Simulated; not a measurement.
# HfO2: the cost of one run

Method: DFT PBE, scalar-relativistic, plane waves, PAW.

5 further runs of the same task are left out: 1 that didn't finish, 4 set aside as unsound or not needed.

**1. The starting structure**

The structure is tetragonal, space group P4_2/nmc (No. 137). The conventional cell has a = 3.604 Å, b = 3.604 Å, c = 5.264 Å, α = 90.00°, β = 90.00°, γ = 90.00°. Around Hf (site symmetry -4m2) lie 4 O at 2.07 Å. O (site symmetry 2mm) has 2 Hf at 2.07 Å as nearest neighbours.

As a file:

```cif
data_structure
_symmetry_space_group_name_H-M 'P4_2/nmc:1'
_symmetry_Int_Tables_number 137
_cell_length_a 3.6043
_cell_length_b 3.6043
_cell_length_c 5.2640
_cell_angle_alpha 90.000
_cell_angle_beta 90.000
_cell_angle_gamma 90.000
_cell_volume 68.38
loop_
_atom_site_label
_atom_site_type_symbol
_atom_site_symmetry_multiplicity
_atom_site_Wyckoff_symbol
_atom_site_fract_x
_atom_site_fract_y
_atom_site_fract_z
_atom_site_occupancy
Hf1 Hf 2 a 0.50000 0.50000 0.50000 1
O1 O 4 d 0.00000 0.50000 0.69325 1
```

It goes back to an entry of the Materials Project, which need not be the stable form.

This cell was relaxed beforehand with the same method: volume 11.40 Å³/atom, gap on the mesh 4.67 eV.

The other end member, HfS2, comes from an earlier run at this level (6 atoms, E(σ→0) -35058.7677 eV, gap 0.69 eV on its own mesh).

**2. A common cell for all compositions**

The supercell (1 -1 0; 1 1 0; 0 0 1, in the relaxed cell's vectors) has 12 atoms and 8 O sites. Mesh and smearing are the same for all, so that energies can be compared.

**3. End member HfO2 in the supercell**

File input.yaml:

```yaml
crystal:
  lattice:
    - [3.6043048131, -3.6043048131, 0.0]
    - [3.6043048131, 3.6043048131, 0.0]
    - [0.0, 0.0, 5.2639671549]
  atoms:
    - { symbol: Hf, position: [0.0, 0.5, 0.5] }
    - { symbol: Hf, position: [0.5, 0.0, 0.5] }
    - { symbol: Hf, position: [0.0, 0.0, 0.0] }
    - { symbol: Hf, position: [0.5, 0.5, 0.0] }
    - { symbol: O, position: [0.75, 0.25, 0.6932521152] }
    - { symbol: O, position: [0.25, 0.75, 0.6932521152] }
    - { symbol: O, position: [0.75, 0.75, 0.8067478848] }
    - { symbol: O, position: [0.25, 0.25, 0.8067478848] }
    - { symbol: O, position: [0.25, 0.25, 0.3067478848] }
    - { symbol: O, position: [0.75, 0.75, 0.3067478848] }
    - { symbol: O, position: [0.25, 0.75, 0.1932521152] }
    - { symbol: O, position: [0.75, 0.25, 0.1932521152] }
basis:
  ecutwfc: 420
kpoints:
  mp_grid: { grid: [6, 6, 6] }
hamiltonian:
  xc: pbe
scf:
  occupations: { method: gaussian, width: 0.02 }
output:
  forces: true
  stress: true
  eigenvalues: true
relax:
  adjacent_minimum: "off"
  f_tol: 0.015
  max_steps: 60
  cell: { stress_tol: 0.15 }
```

The run is started by

```console
dft run input.yaml --threads 2 --pin off --max-ram 5120MiB --backend cpu --events-out ev --progress --plain --runs-dir out
```

What time and memory should one allow on 2 threads of Intel Xeon 6975P-C (Granite Rapids), shared host?

About 24 s, with a peak of 0.71 GiB.
